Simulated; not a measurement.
# AsAu: what the functional changes

Aim: hold the geometry of AsAu and change the functional (LDA, PBEsol, r²SCAN), with LAPW and PAW, to see how pressure and electronic structure move.

Computed with an electronic-structure code (DFT, scalar-relativistic, functionals as named in each step, unless a step's input says otherwise).

1 further run of the same task is left out (set aside as unsound or not needed).

### 1 Starting point

The structure is cubic, space group F-43m (No. 216). Conventional cell: a = 5.841 Å, b = 5.841 Å, c = 5.841 Å, α = 90.00°, β = 90.00°, γ = 90.00°. Around Au (site symmetry -43m) lie 4 As at 2.53 Å. Around As (site symmetry -43m) lie 4 Au at 2.53 Å.

Coordinates:

```xyz
2
Lattice="0.0000 2.9203 2.9203 2.9203 0.0000 2.9203 2.9203 2.9203 0.0000" Properties=species:S:1:pos:R:3 pbc="T T T"
Au    0.0000    0.0000    0.0000
As    1.4601    1.4601    1.4601
```

Atoms are numbered in the order of the input: Au1, As2.

### 2 LDA, LAPW

File input.yaml:

```yaml
crystal:
  lattice:
    - [0.0, 2.9202842861, 2.9202842861]
    - [2.9202842861, 0.0, 2.9202842861]
    - [2.9202842861, 2.9202842861, 0.0]
  atoms:
    - { symbol: Au, position: [0.0, 0.0, 0.0] }
    - { symbol: As, position: [0.25, 0.25, 0.25] }
kpoints:
  mp_grid: { grid: [11, 11, 11] }
  band_path:
    path:
      - [0.0, 0.0, 0.0]
      - [-0.5, -0.5, 0.0]
      - [-0.375, -0.375, 0.25]
      - [-0.375, 0.0, 0.375]
      - [0.0, 0.0, 0.0]
      - [0.0, 0.0, 0.5]
      - [-0.5, -0.25, 0.25]
      - [-0.5, -0.5, 0.0]
    npoints: 5
scf:
  occupations: { method: fermi_dirac, width: 0.08 }
hamiltonian:
  xc: lda
  pseudopotentials: { kind: all_electron, lapw: { basis_error: 0.00025 } }
output:
  forces: true
  stress: true
  eigenvalues: true
```

The log of the run, cut to the lines that bear on the results:

```text
LAPW: plane waves up to 9.726 Å⁻¹, error target 2.5e-4 eV per atom; small_component_spin mean_spin; As in spheres of 1.226 Å, 23 of its electrons in bands, Dirac shells []; Au in spheres of 1.303 Å, 49 of its electrons in bands, Dirac shells []
[...]
Pseudopotentials: kind: all_electron
Pseudopotential: Au, LAPW, valence charge 49, Koelling and Harmon's equation, gaussian nucleus
Pseudopotential: As, LAPW, valence charge 23, Koelling and Harmon's equation, gaussian nucleus
Functional definition: SPW92
[...]
Crystal: 2 atoms, lattice volume = 49.809 Å³
Basis set: ecut = 360.40059786851845 eV, 749 PW (Γ), exchange–correlation at level 2
Bands: 44, of which v1, the nominal top of the filled ones, is band 36 counted from 1 (35 counted from 0)
Symmetry: 24 space group operations
Space group: F-43m (ITA 216), of the structure as read, at distance tolerance 3.7e-5 Å
k-points: 56 of 1331 (time reversal used)
[...]
SCF iter   1: F=—  HF=-578382.375189 eV  |F-HF|=—  |Δ(HF+E_count)|=         —  Δρ=3.85e-2  dr2=1.00e0  ethr=1.39e-3  ⟨swp⟩=2.0  Hψ=14812  notcnv=0
[...]
the basis was enlarged: its passes take 259.7 KiB over the memory plan, 1 of 1 planned eigensolver slots
[...]
SCF iter   8: F=-578381.634472 eV  HF=-578381.634472 eV  |F-HF|=2.68e-9  |Δ(HF+E_count)|=   2.15e-7  Δρ=4.92e-6  dr2=1.25e-8  ethr=9.29e-10  ⟨swp⟩=2.0  Hψ=7060  notcnv=0
[...]
NSCF: frozen V_eff on 36 k-points
SCF converged after 8 iterations
Free energy (F): -578381.634472 eV
[...]
E sigma→0 (E₀):  -578381.620127 eV
Entropy (-TS):   -0.028691 eV (-14.345 meV/atom)
Fermi energy:    11.746018 eV
[...]
--- Forces (eV/Å), atoms counted from 1 ---
  atom   1  Au    -0.00000000    -0.00000000    -0.00000000
  atom   2  As     0.00000000     0.00000000     0.00000000
[...]
--- Stress (GPa, compression-positive) ---
       -5.843340       0.000000       0.000000
        0.000000      -5.843340      -0.000000
        0.000000      -0.000000      -5.843340
  P = ⅓ Tr σ = -5.8433 GPa (-58.433 kbar)
--- Band table (eV; the first three rows and the last of 56) ---
[...]
```

Run time: 92 s. Hardware: 1 thread, shared host.

This run gives: pressure -5.84 GPa; no gap.

### 3 LDA, PAW

Changes to input.yaml since step 2:

```diff
@@ -25,3 +25,3 @@
   xc: lda
-  pseudopotentials: { kind: all_electron, lapw: { basis_error: 0.00025 } }
+  pseudopotentials: { kind: paw }
 output:
@@ -30 +30,2 @@
   eigenvalues: true
+  efg: { contact_densities: true }
```

The log of the run, cut to the lines that bear on the results:

```text
Au: output.efg is read without spin–orbit coupling, which moves field gradients at and beside such atoms by some per cent and up to a factor of two; PAW files take it under magnetization.noncollinear and magnetization.spin_orbit
[...]
Pseudopotentials: kind: paw
Pseudopotential: Au, paw, valence charge 19, recommended cutoff 420 eV (normal)
Pseudopotential: As, paw, valence charge 15, recommended cutoff 420 eV (normal)
Functional definition: SPW92
[...]
Crystal: 2 atoms, lattice volume = 49.809 Å³
Basis set: ecut = 420 eV, 941 PW (Γ)
Bands: 21, of which v1, the nominal top of the filled ones, is band 17 counted from 1 (16 counted from 0)
Symmetry: 24 space group operations
Space group: F-43m (ITA 216), of the structure as read, at distance tolerance 3.7e-5 Å
k-points: 56 of 1331 (time reversal used)
[...]
Free energy (F): -17637.982968 eV
[...]
E sigma→0 (E₀):  -17637.968624 eV
Entropy (-TS):   -0.028688 eV (-14.344 meV/atom)
Fermi energy:    9.903041 eV
[...]
--- Forces (eV/Å), atoms counted from 1 ---
  atom   1  Au    -0.00000000    -0.00000000     0.00000000
  atom   2  As    -0.00000000     0.00000000     0.00000000
[...]
--- Stress (GPa, compression-positive) ---
       -5.866169      -0.000000       0.000000
        0.000000      -5.866169      -0.000000
        0.000000      -0.000000      -5.866169
  P = ⅓ Tr σ = -5.8662 GPa (-58.662 kbar)
--- PAW observables at the nuclei: V_zz in 10²¹ V/m², potentials from the cell's mean, atoms counted from 1 ---
  atom   1  Au V_zz =    -0.000000   η = 0.0000   by run symmetry: forbidden
            electrostatic potential = -16449.800625 V   contact ρ = 13028962.125120 e/Å³
  atom   2  As V_zz =    -0.000000   η = 0.0000   by run symmetry: forbidden
            electrostatic potential = -4516.338703 V   contact ρ = 234366.708469 e/Å³
--- Band table (eV; the first three rows and the last of 56) ---
[... band rows left out ...]
[...]
```

Wall time 9.9 s (1 thread, shared host).

Result: pressure -5.87 GPa; no gap.

### 4 PBEsol, LAPW

Changes to input.yaml since step 3:

```diff
@@ -24,4 +24,4 @@
 hamiltonian:
-  xc: lda
-  pseudopotentials: { kind: paw }
+  xc: pbesol
+  pseudopotentials: { kind: all_electron, lapw: { basis_error: 0.00025 } }
 output:
@@ -30,2 +30 @@
   eigenvalues: true
-  efg: { contact_densities: true }
```

The log of the run, cut to the lines that bear on the results:

```text
LAPW: plane waves up to 9.724 Å⁻¹, error target 2.5e-4 eV per atom; small_component_spin mean_spin; As in spheres of 1.226 Å, 23 of its electrons in bands, Dirac shells []; Au in spheres of 1.303 Å, 49 of its electrons in bands, Dirac shells []
[...]
Pseudopotentials: kind: all_electron
Pseudopotential: Au, LAPW, valence charge 49, Koelling and Harmon's equation, gaussian nucleus
Pseudopotential: As, LAPW, valence charge 23, Koelling and Harmon's equation, gaussian nucleus
Functional definition: PBEsol
[...]
Crystal: 2 atoms, lattice volume = 49.809 Å³
Basis set: ecut = 360.27035564737633 eV, 749 PW (Γ), exchange–correlation at level 2
Bands: 44, of which v1, the nominal top of the filled ones, is band 36 counted from 1 (35 counted from 0)
Symmetry: 24 space group operations
Space group: F-43m (ITA 216), of the structure as read, at distance tolerance 3.7e-5 Å
[...]
the basis was enlarged: its passes take 270.2 KiB over the memory plan, 1 of 1 planned eigensolver slots
[...]
SCF iter   8: F=-578562.914183 eV  HF=-578562.914183 eV  |F-HF|=9.31e-9  |Δ(HF+E_count)|=   6.12e-7  Δρ=5.37e-6  dr2=1.05e-8  ethr=9.19e-10  ⟨swp⟩=3.0  Hψ=7219  notcnv=0
[...]
NSCF: frozen V_eff on 36 k-points
SCF converged after 8 iterations
Free energy (F): -578562.914183 eV
[...]
E sigma→0 (E₀):  -578562.899980 eV
Entropy (-TS):   -0.028405 eV (-14.203 meV/atom)
Fermi energy:    11.937143 eV
[...]
--- Forces (eV/Å), atoms counted from 1 ---
  atom   1  Au    -0.00000000    -0.00000000    -0.00000000
  atom   2  As     0.00000000    -0.00000000    -0.00000000
[...]
--- Stress (GPa, compression-positive) ---
       -3.810551       0.000000       0.000000
        0.000000      -3.810551      -0.000000
        0.000000      -0.000000      -3.810551
  P = ⅓ Tr σ = -3.8106 GPa (-38.106 kbar)
--- Band table (eV; the first three rows and the last of 56) ---
[...]
```

Wall time 94 s (1 thread, shared host).

Result: pressure -3.81 GPa; no gap.

### 5 PBEsol, PAW

Changes to input.yaml since step 4:

```diff
@@ -25,3 +25,3 @@
   xc: pbesol
-  pseudopotentials: { kind: all_electron, lapw: { basis_error: 0.00025 } }
+  pseudopotentials: { kind: paw }
 output:
@@ -30 +30,2 @@
   eigenvalues: true
+  efg: { contact_densities: true }
```

The log of the run, cut to the lines that bear on the results:

```text
Au: output.efg is read without spin–orbit coupling, which moves field gradients at and beside such atoms by some per cent and up to a factor of two; PAW files take it under magnetization.noncollinear and magnetization.spin_orbit
[...]
Pseudopotentials: kind: paw
Pseudopotential: Au, paw, valence charge 19, recommended cutoff 420 eV (normal)
Pseudopotential: As, paw, valence charge 15, recommended cutoff 420 eV (normal)
Functional definition: PBEsol
[...]
Crystal: 2 atoms, lattice volume = 49.809 Å³
Basis set: ecut = 420 eV, 941 PW (Γ), exchange–correlation on 60×60×60 points (8 copies of the dense FFT grid, shifted against one another)
Bands: 21, of which v1, the nominal top of the filled ones, is band 17 counted from 1 (16 counted from 0)
Symmetry: 24 space group operations
Space group: F-43m (ITA 216), of the structure as read, at distance tolerance 3.7e-5 Å
[...]
Free energy (F): -17819.528330 eV
[...]
E sigma→0 (E₀):  -17819.514126 eV
Entropy (-TS):   -0.028406 eV (-14.203 meV/atom)
Fermi energy:    10.096302 eV
[...]
--- Forces (eV/Å), atoms counted from 1 ---
  atom   1  Au    -0.00000000    -0.00000000     0.00000000
  atom   2  As    -0.00000000     0.00000000    -0.00000000
[...]
--- Stress (GPa, compression-positive) ---
       -3.823084      -0.000000       0.000000
        0.000000      -3.823084      -0.000000
        0.000000      -0.000000      -3.823084
  P = ⅓ Tr σ = -3.8231 GPa (-38.231 kbar)
--- PAW observables at the nuclei: V_zz in 10²¹ V/m², potentials from the cell's mean, atoms counted from 1 ---
  atom   1  Au V_zz =    -0.000000   η = 0.0000   by run symmetry: forbidden
            electrostatic potential = -16449.629826 V   contact ρ = 13062363.432385 e/Å³
  atom   2  As V_zz =    +0.000000   η = 0.0000   by run symmetry: forbidden
            electrostatic potential = -4516.272453 V   contact ρ = 235068.207546 e/Å³
--- Band table (eV; the first three rows and the last of 56) ---
[... band rows left out ...]
[...]
```

Wall time 11 s (1 thread, shared host).

In short: pressure -3.82 GPa; no gap.

### 6 r²SCAN, LAPW

Changes to input.yaml since step 5:

```diff
@@ -24,4 +24,4 @@
 hamiltonian:
-  xc: pbesol
-  pseudopotentials: { kind: paw }
+  xc: r2scan
+  pseudopotentials: { kind: all_electron, lapw: { basis_error: 0.00025 } }
 output:
@@ -30,2 +30 @@
   eigenvalues: true
-  efg: { contact_densities: true }
```

The log of the run, cut to the lines that bear on the results:

```text
LAPW: plane waves up to 9.724 Å⁻¹, error target 2.5e-4 eV per atom; small_component_spin mean_spin; As in spheres of 1.226 Å, 23 of its electrons in bands, Dirac shells []; Au in spheres of 1.303 Å, 43 of its electrons in bands, Dirac shells []
[...]
Pseudopotentials: kind: all_electron
Pseudopotential: Au, LAPW, valence charge 43, Koelling and Harmon's equation, gaussian nucleus
Pseudopotential: As, LAPW, valence charge 23, Koelling and Harmon's equation, gaussian nucleus
Functional definition: r2SCAN
[...]
Crystal: 2 atoms, lattice volume = 49.809 Å³
Basis set: ecut = 360.22439767407707 eV, 749 PW (Γ), exchange–correlation at level 3
Bands: 40, of which v1, the nominal top of the filled ones, is band 33 counted from 1 (32 counted from 0)
Symmetry: 24 space group operations
Space group: F-43m (ITA 216), of the structure as read, at distance tolerance 3.7e-5 Å
[...]
the basis was enlarged: its passes take 1.5 MiB over the memory plan, 1 of 1 planned eigensolver slots
[...]
SCF iter   9: F=-578819.288646 eV  HF=-578819.288646 eV  |F-HF|=2.79e-9  |Δ(HF+E_count)|=   1.24e-7  Δρ=1.81e-6  dr2=1.83e-9  dr2_τ=4.02e-9  ethr=7.65e-11  ⟨swp⟩=3.0  Hψ=6807  notcnv=0
[...]
NSCF: frozen V_eff on 36 k-points
SCF converged after 9 iterations
Free energy (F): -578819.288646 eV
[...]
E sigma→0 (E₀):  -578819.274972 eV
Entropy (-TS):   -0.027348 eV (-13.674 meV/atom)
Fermi energy:    11.893871 eV
[...]
--- Forces (eV/Å), atoms counted from 1 ---
  atom   1  Au    -0.00000000    -0.00000000    -0.00000000
  atom   2  As     0.00000000     0.00000000     0.00000000
[...]
--- Stress (GPa, compression-positive) ---
       -2.746308      -0.000000       0.000000
       -0.000000      -2.746308      -0.000000
        0.000000      -0.000000      -2.746308
  P = ⅓ Tr σ = -2.7463 GPa (-27.463 kbar)
--- Band table (eV; the first three rows and the last of 56) ---
[...]
```

Wall time 1.8 min (1 thread, shared host).

In short: pressure -2.75 GPa; no gap.

### 7 r²SCAN, PAW

Changes to input.yaml since step 6:

```diff
@@ -25,3 +25,3 @@
   xc: r2scan
-  pseudopotentials: { kind: all_electron, lapw: { basis_error: 0.00025 } }
+  pseudopotentials: { kind: paw }
 output:
@@ -30 +30,2 @@
   eigenvalues: true
+  efg: { contact_densities: true }
```

The log of the run, cut to the lines that bear on the results:

```text
Au: output.efg is read without spin–orbit coupling, which moves field gradients at and beside such atoms by some per cent and up to a factor of two; PAW files take it under magnetization.noncollinear and magnetization.spin_orbit
[...]
Pseudopotentials: kind: paw
Pseudopotential: Au, paw, valence charge 19, recommended cutoff 500 eV (meta_gga)
Pseudopotential: As, paw, valence charge 15, recommended cutoff 500 eV (meta_gga)
Functional definition: r2SCAN
[...]
Crystal: 2 atoms, lattice volume = 49.809 Å³
Basis set: ecut = 500 eV, 1243 PW (Γ), exchange–correlation on 128×128×128 points (64 copies of the dense FFT grid, shifted against one another)
Bands: 21, of which v1, the nominal top of the filled ones, is band 17 counted from 1 (16 counted from 0)
Symmetry: 24 space group operations
Space group: F-43m (ITA 216), of the structure as read, at distance tolerance 3.7e-5 Å
[...]
Free energy (F): -18027.543336 eV
[...]
E sigma→0 (E₀):  -18027.529662 eV
Entropy (-TS):   -0.027347 eV (-13.673 meV/atom)
Fermi energy:    10.060095 eV
[...]
--- Forces (eV/Å), atoms counted from 1 ---
  atom   1  Au    -0.00000000    -0.00000000    -0.00000000
  atom   2  As    -0.00000000     0.00000000     0.00000000
[...]
--- Stress (GPa, compression-positive) ---
       -2.731488       0.000000       0.000000
       -0.000000      -2.731488      -0.000000
        0.000000      -0.000000      -2.731488
  P = ⅓ Tr σ = -2.7315 GPa (-27.315 kbar)
--- PAW observables at the nuclei: V_zz in 10²¹ V/m², potentials from the cell's mean, atoms counted from 1 ---
  atom   1  Au V_zz =    -0.000000   η = 0.0000   by run symmetry: forbidden
            electrostatic potential = -16449.988148 V   contact ρ = 13073031.901680 e/Å³
  atom   2  As V_zz =    -0.000000   η = 0.0000   by run symmetry: forbidden
            electrostatic potential = -4516.848967 V   contact ρ = 235306.288105 e/Å³
--- Band table (eV; the first three rows and the last of 56) ---
[... band rows left out ...]
[...]
```

Run time: 22 s. Hardware: 1 thread, shared host.

In short: pressure -2.73 GPa; no gap.

### 8 Comparison

| run | pressure (GPa) | SCF cycles, all passes | time |
| --- | --- | --- | --- |
| LDA, LAPW | -5.84 | 8 | 92 s |
| LDA, PAW | -5.87 | 6 | 9.9 s |
| PBEsol, LAPW | -3.81 | 8 | 94 s |
| PBEsol, PAW | -3.82 | 6 | 11 s |
| r²SCAN, LAPW | -2.75 | 9 | 1.8 min |
| r²SCAN, PAW | -2.73 | 6 | 22 s |

### 9 Results

```
               quantity      value
   pressure, LDA (LAPW)  -5.84 GPa
pressure, PBEsol (LAPW)  -3.81 GPa
pressure, r²SCAN (LAPW)  -2.75 GPa
```

What this shows: LAPW pressures run LDA (-5.8 GPa) < PBEsol (-3.8 GPa) < r²SCAN (-2.7 GPa); a lower pressure means a smaller equilibrium volume. Over the pairs set side by side here (LDA, PBEsol, r²SCAN), PAW stays within 0.02 GPa of LAPW. Spin-orbit coupling is left out, though the cell holds Au; in elements this heavy it can shift bands and gaps by tenths of an eV.
